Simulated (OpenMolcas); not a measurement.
# CsI (SMILES [I][Cs]) at r2SCAN50/ANO-R1 (sfX2C, RICD fitting, population LoProp)

What is the energy change on altering one bond length of CsI at r2SCAN50/ANO-R1 (sfX2C, RICD fitting, population LoProp)? 

Program for the calculation: OpenMolcas 26.06.

4 further runs of the same task are left out: 2 that didn't finish, 2 set aside as unsound or not needed.

### Step 1. The structure to begin with

CsI has 2 atoms, charge 0, and is taken as a singlet. SMILES: `[I][Cs]`. Geometry: the measured bond length.

Bond lengths: I1–Cs2 3.315 Å.

### Step 2. The charge distribution at r2SCAN50/ANO-R1 (sfX2C, RICD fitting, population LoProp)

job.inp reads:

```
* CsI Kohn-Sham DFT

&GATEWAY
  BASISSET
  I.ANO-R1....
  I1 0.000000 0.000000 0.000000 angstrom
  End of Basis
  BASISSET
  Cs.ANO-R1....
  Cs2 0.000000 0.000000 3.315192 angstrom
  End of Basis
  RICD
  FINITE
  RX2C

&SEWARD

&SCF
  KSDFT = HYB_MGGA_XC_R2SCAN50
  PRORBITALS = 1 2

&LOPROP
```

The run is started by

```sh
export MOLCAS_MEM=1860
pymolcas job.inp > job.log
```

Standard output:

```text
--- Start Module: gateway ---
[...]
--- Stop Module: gateway /rc=_RC_ALL_IS_WELL_ ---
[...]
      Basis functions           87
[...]
--- Start Module: scf ---
[...]
       Convergence after   9 Iterations
[...]
::    Total KS-DFT energy                          -14901.8677067467
[...]
--- Stop Module: scf /rc=_RC_ALL_IS_WELL_ ---
[...]
--- Start Module: loprop ---
[...]
       Convergence after   7 Iterations
[...]
::    Total KS-DFT energy                          -14901.8677261616
[...]
       Convergence after   7 Iterations
[...]
::    Total KS-DFT energy                          -14901.8677261617
[...]
       Convergence after   7 Iterations
[...]
::    Total KS-DFT energy                          -14901.8677261616
[...]
       Convergence after   7 Iterations
[...]
::    Total KS-DFT energy                          -14901.8728490711
[...]
       Convergence after   7 Iterations
[...]
::    Total KS-DFT energy                          -14901.8626291426
[...]
      Total spin, S                                     0.0000000000
[...]
      Total electronic charge=  108.000000
      Total            charge=   -0.000000
[...]
      Dipole Moment (debye):
      Origin of the operator (angstrom)=    0.0000    0.0000    1.6959
                   X= -2.6340E-13               Y= -5.6969E-09               Z=  1.2821E+01           Total=  1.2821E+01
      Quadrupole Moment (debye*angstrom):
[...]
--- Stop Module: loprop /rc=_RC_ALL_IS_WELL_ ---
[...]
```

Wall time 43 s (1 thread of AMD EPYC 7R43 (Zen 3), shared host); peak memory 0.29 GiB.

Atomic charges (e):

```
atom  Mulliken  program's own
  I1    -0.852         -0.868
 Cs2    +0.852         +0.868
```

### Step 3. The distorted shape

job.input reads:

```
>>> EXPORT MOLCAS_PRINT=2
&GATEWAY
BASISSET
I.ANO-R1....
I1 -0.013640 0.014731 -0.005070 angstrom
End of Basis
BASISSET
Cs.ANO-R1....
Cs2 -0.052045 0.010894 3.259613 angstrom
End of Basis
RICD
FINITE
RX2C
&SEWARD
&SCF
KSDFT
HYB_MGGA_XC_R2SCAN50
PRORBITALS
1 2
&LOPROP
```

The run is started by

```sh
export MOLCAS_MEM=1860
pymolcas job.input > job.log
```

Standard output:

```text
--- Start Module: gateway ---
[...]
--- Stop Module: gateway /rc=_RC_ALL_IS_WELL_ ---
[...]
      Basis functions           87
[...]
--- Start Module: scf ---
[...]
       Convergence after  10 Iterations
[...]
::    Total KS-DFT energy                          -14901.8674147278
[...]
--- Stop Module: scf /rc=_RC_ALL_IS_WELL_ ---
[...]
--- Start Module: loprop ---
[...]
       Convergence after   7 Iterations
[...]
::    Total KS-DFT energy                          -14901.8673751219
[...]
       Convergence after   7 Iterations
[...]
::    Total KS-DFT energy                          -14901.8674281181
[...]
       Convergence after   7 Iterations
[...]
::    Total KS-DFT energy                          -14901.8674398835
[...]
       Convergence after   7 Iterations
[...]
::    Total KS-DFT energy                          -14901.8724519090
[...]
       Convergence after   7 Iterations
[...]
::    Total KS-DFT energy                          -14901.8624417476
[...]
      Total spin, S                                     0.0000000000
[...]
      Total electronic charge=  108.000000
      Total            charge=   -0.000000
[...]
      Dipole Moment (debye):
      Origin of the operator (angstrom)=   -0.0333    0.0128    1.6650
                   X= -1.4888E-01               Y= -1.4874E-02               Z=  1.2556E+01           Total=  1.2557E+01
      Quadrupole Moment (debye*angstrom):
[...]
--- Stop Module: loprop /rc=_RC_ALL_IS_WELL_ ---
[...]
```

It took 43 s on 1 thread of AMD EPYC 7R43 (Zen 3), shared host; peak memory 0.29 GiB.

Atomic charges (e):

```
atom  Mulliken  program's own
  I1    -0.853         -0.868
 Cs2    +0.853         +0.868
```

### Step 4. Results

Level: r2SCAN50/ANO-R1 (sfX2C, RICD fitting, population LoProp).

| quantity | value |
| --- | --- |
| first shape: total energy | -14901.86771 Eh |
| first shape: dipole moment | 12.99 D |
| first shape: HOMO energy | -5.82 eV |
| first shape: LUMO energy | -0.75 eV |
| first shape: HOMO–LUMO gap | 5.07 eV |
| first shape: mean static polarisability | 47.5 bohr³ |
| distorted shape: total energy | -14901.86741 Eh |
| distorted shape: dipole moment | 12.72 D |
| distorted shape: HOMO energy | -5.88 eV |
| distorted shape: LUMO energy | -0.72 eV |
| distorted shape: HOMO–LUMO gap | 5.16 eV |
| distorted shape: mean static polarisability | 47.1 bohr³ |
| energy change with the I1–Cs2 bond shortened from 3.315 to 3.265 Å | 0.008 eV |

What this shows: With the I1–Cs2 bond shortened from 3.315 to 3.265 Å the energy rises by 0.01 eV (0.8 kJ/mol). The first shape isn't relaxed at this level, so the change isn't measured from a minimum.
